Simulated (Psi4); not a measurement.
# wB97X/6-31G(d) (spherical functions) run of SiNH4ClO (SMILES N[SiH](O)Cl)

What is the vertical singlet–triplet gap of SiNH4ClO at wB97X/6-31G* (spherical functions)? 

The calculation is run with Psi4 1.11.

4 further runs of the same task are left out: 3 that didn't finish, 1 set aside as unsound or not needed.

## Step 1: The molecule

SiNH4ClO: 8 atoms, total charge 0, spin state singlet. As SMILES, `N[SiH](O)Cl`. Geometry: relaxed at PBE0-D4/def2-TZVP. This is one conformer, not always the lowest.

Bond lengths: N1–Si2 1.700 Å, Si2–O3 1.631 Å, Si2–Cl4 2.058 Å, N1–H5 1.006 Å, N1–H6 1.007 Å, Si2–H7 1.474 Å, O3–H8 0.960 Å. Angles: N1–Si2–O3 111.2°, N1–Si2–Cl4 104.5°, O3–Si2–Cl4 112.6°, N1–Si2–H7 117.4°, O3–Si2–H7 103.8°, Cl4–Si2–H7 107.5°, Si2–N1–H5 120.7°, Si2–N1–H6 121.4°, Si2–O3–H8 116.7°, H5–N1–H6 112.4°.

## Step 2: Energy and forces at wB97X/6-31G(d) (spherical functions)

job.dat

```
memory 2.2 GB

molecule molecule1 {
  0 1
  N     -1.41691665     1.67354146    -0.54613085
  Si     0.99097238    -0.42745605    -0.21788542
  O      1.04180601    -1.62762111     2.62086116
  Cl     0.32711159    -3.10217441    -2.96101186
  H     -2.30017464     1.88594667    -2.21608183
  H     -1.52482001     3.23596702     0.53479249
  H      3.58424354     0.52383208    -0.58316948
  H     -0.52817845    -2.26993902     3.26299010
  units bohr
  symmetry c1
  no_reorient
  no_com
}

set basis 6-31G*
set puream true
set e_convergence 1e-09
set d_convergence 1e-08
set scf_type pk
set dft_radial_points 99
set dft_spherical_points 590

e_tot, wfn = gradient("wb97x", return_wfn=True)
oeprop(wfn, "WIBERG_LOWDIN_INDICES", "MAYER_INDICES", "MULLIKEN_CHARGES", title="WB97X")
print_variables()
```

Command:

```
psi4 -n 1 job.dat job.out
```

job.out (excerpt; [...] marks lines left out):

```text
[...]
  Running in c1 symmetry.
[...]
  Nuclear repulsion =  228.759091881909143
[...]
  Multiplicity = 1
[...]
  Nalpha       = 25
  Nbeta        = 25
[...]
    Number of basis functions: 72
[...]
   @RKS iter   1:  -881.87517291018889   -3.25204e-01   1.04883e-02 ADIIS/DIIS
[...]
   @RKS iter  12:  -882.11149171150396   -1.59162e-12   2.88463e-09 DIIS
[...]
    Orbital Energies [Eh]
    ---------------------
    Doubly Occupied:
       1A   -101.476103     2A    -66.182101     3A    -19.220300
       4A    -14.396382     5A     -9.530349     6A     -7.289662
       7A     -7.283629     8A     -7.283388     9A     -5.433625
      10A     -3.791854    11A     -3.789531    12A     -3.787418
      13A     -1.141637    14A     -0.994047    15A     -0.942903
      16A     -0.688744    17A     -0.622412    18A     -0.601166
      19A     -0.527010    20A     -0.511437    21A     -0.464087
      22A     -0.445879    23A     -0.420790    24A     -0.417763
      25A     -0.378073
[...]
  @RKS Final Energy:  -882.11149171150396
   => Energetics <=
    Nuclear Repulsion Energy =            228.7590918819091428
    One-Electron Energy =               -1673.0448792235674773
    Two-Electron Energy =                 611.6012527322845926
    DFT Exchange-Correlation Energy =     -49.4269571021302951
    Empirical Dispersion Energy =           0.0000000000000000
    VV10 Nonlocal Energy =                  0.0000000000000000
    Total Energy =                       -882.1114917115039589
[...]
 Multipole Moments:
 ------------------------------------------------------------------------------------
     Multipole            Electronic (a.u.)      Nuclear  (a.u.)        Total (a.u.)
 ------------------------------------------------------------------------------------
 L = 1.  Multiply by 2.5417464519 to convert [e a0] to [Debye]
 Dipole X            :        -17.7839729           17.0816123           -0.7023606
 Dipole Y            :         57.5458354          -56.6517216            0.8941138
 Dipole Z            :         35.5755704          -35.2450929            0.3304775
 Magnitude           :                                                    1.1840462
[...]
  -Total Gradient:
     Atom            X                  Y                   Z
    ------   -----------------  -----------------  -----------------
       1        0.003700010884    -0.000961942316     0.000720800552
       2       -0.006247733655    -0.003251915563     0.004182734709
       3       -0.004284917008     0.003029492817    -0.007481249430
       4        0.000487605099     0.002063696972     0.002408955540
       5        0.002155775897    -0.000533691427     0.002939018012
       6        0.000031204004    -0.002559200639    -0.001924872591
       7       -0.000246699093     0.000679175199     0.000628448549
       8        0.004160814984     0.001519390899    -0.001640661523
[...]
  Mulliken Charges: (a.u.)
   Center  Symbol    Alpha    Beta     Spin     Total
       1     N     3.94651  3.94651  0.00000 -0.89303
       2    SI     6.58976  6.58976  0.00000  0.82047
       3     O     4.34833  4.34833  0.00000 -0.69666
       4    CL     8.65181  8.65181  0.00000 -0.30363
       5     H     0.32055  0.32055  0.00000  0.35890
       6     H     0.32265  0.32265  0.00000  0.35471
       7     H     0.54335  0.54335  0.00000 -0.08670
       8     H     0.27703  0.27703  0.00000  0.44593
   Total alpha = 25.00000, Total beta = 25.00000, Total charge = -0.00000
[...]
```

Run time: 34 s. Hardware: 1 thread of Intel Xeon Platinum 8259CL at 2.50GHz (Skylake/Cascade Lake), shared host; peak memory 1.1 GiB.

## Step 3: The triplet: the energy at U-wB97X/6-31G(d) (spherical functions)

job.in

```
memory 2200 mb

molecule {
  0 3
  N
  Si 1 r2
  O 2 r3 1 a3
  Cl 2 r4 3 a4 1 d4
  H 1 r5 2 a5 3 d5
  H 1 r6 5 a6 2 d6
  H 2 r7 3 a7 1 d7
  H 3 r8 2 a8 7 d8

  r2 = 1.699958
  r3 = 1.631159
  a3 = 111.16815
  r4 = 2.057647
  a4 = 112.62392
  d4 = -116.84752
  r5 = 1.005993
  a5 = 120.73598
  d5 = -147.44535
  r6 = 1.006997
  a6 = 112.38893
  d6 = 154.29842
  r7 = 1.474444
  a7 = 103.78735
  d7 = 127.15508
  r8 = 0.959805
  a8 = 116.72124
  d8 = 176.43377
  symmetry c1
}

set basis 6-31G*
set reference uks
set puream true
set e_convergence 1e-09
set d_convergence 1e-08
set scf_type pk
set dft_radial_points 99
set dft_spherical_points 590
set maxiter 100

E, wfn = energy('wb97x', return_wfn=True)
oeprop(wfn, 'DIPOLE', 'QUADRUPOLE', 'LOWDIN_CHARGES', title='WB97X')
```

Command:

```
psi4 -i job.in -o job.out -n 1
```

job.out (excerpt; [...] marks lines left out):

```text
[...]
  Running in c1 symmetry.
[...]
  Nuclear repulsion =  228.759090327484358
[...]
  Multiplicity = 3
[...]
  Nalpha       = 26
  Nbeta        = 24
[...]
    Number of basis functions: 72
[...]
   @UKS iter   1:  -881.47510288488070    7.48655e-02   1.12785e-02 DIIS/ADIIS
[...]
   @UKS iter  29:  -881.82909637421869   -4.09273e-12   6.96024e-09 DIIS
[...]
   @S^2 Observed:                2.004131979E+00
[...]
  @UKS Final Energy:  -881.82909637421869
   => Energetics <=
    Nuclear Repulsion Energy =            228.7590903274843583
    One-Electron Energy =               -1671.2625003417563221
    Two-Electron Energy =                 610.0468973346333996
    DFT Exchange-Correlation Energy =     -49.3725836945800367
    Empirical Dispersion Energy =           0.0000000000000000
    VV10 Nonlocal Energy =                  0.0000000000000000
    Total Energy =                       -881.8290963742186932
[...]
 Multipole Moments:
 ------------------------------------------------------------------------------------
     Multipole            Electronic (a.u.)      Nuclear  (a.u.)        Total (a.u.)
 ------------------------------------------------------------------------------------
 L = 1.  Multiply by 2.5417464519 to convert [e a0] to [Debye]
 Dipole X            :          4.1012373           -4.0010597            0.1001777
 Dipole Y            :          2.1054080           -2.3994612           -0.2940531
 Dipole Z            :          3.0686483           -3.7787573           -0.7101090
 Magnitude           :                                                    0.7750856
 L = 2.  Multiply by 1.3450342976 to convert [e a0^2] to [Debye ang]
 Quadrupole XX       :       -159.1485782          127.4563690          -31.6922091
 Quadrupole XY       :        -97.2892147           93.8484353           -3.4407794
[...]
```

Wall time 57 s (1 thread of Intel Xeon Platinum 8259CL at 2.50GHz (Skylake/Cascade Lake), shared host); peak memory 1.1 GiB.

## Step 4: Outcome

At wB97X/6-31G* (spherical functions):

| quantity | value |
| --- | --- |
| singlet: total energy | -882.11149 Eh |
| singlet: dipole moment | 3.01 D |
| singlet: HOMO energy | -10.29 eV |
| singlet: LUMO energy | 3.70 eV |
| singlet: HOMO–LUMO gap | 13.99 eV |
| singlet: largest force on an atom | 0.470 eV/Å |
| triplet: total energy | -881.82910 Eh |
| triplet: dipole moment | 1.97 D |
| triplet: HOMO energy (highest over α and β) | -2.84 eV |
| triplet: ⟨S²⟩ | 2.004 |
| vertical energy of the triplet above the singlet | 7.684 eV |

At this shape the triplet lies 7.68 eV (177 kcal/mol) above the singlet. The largest force (singlet) is 0.47 eV/Å: the shape isn't a stationary point for this species at this level. Mulliken charges (singlet) run from -0.89 on N1 to +0.82 on Si2.
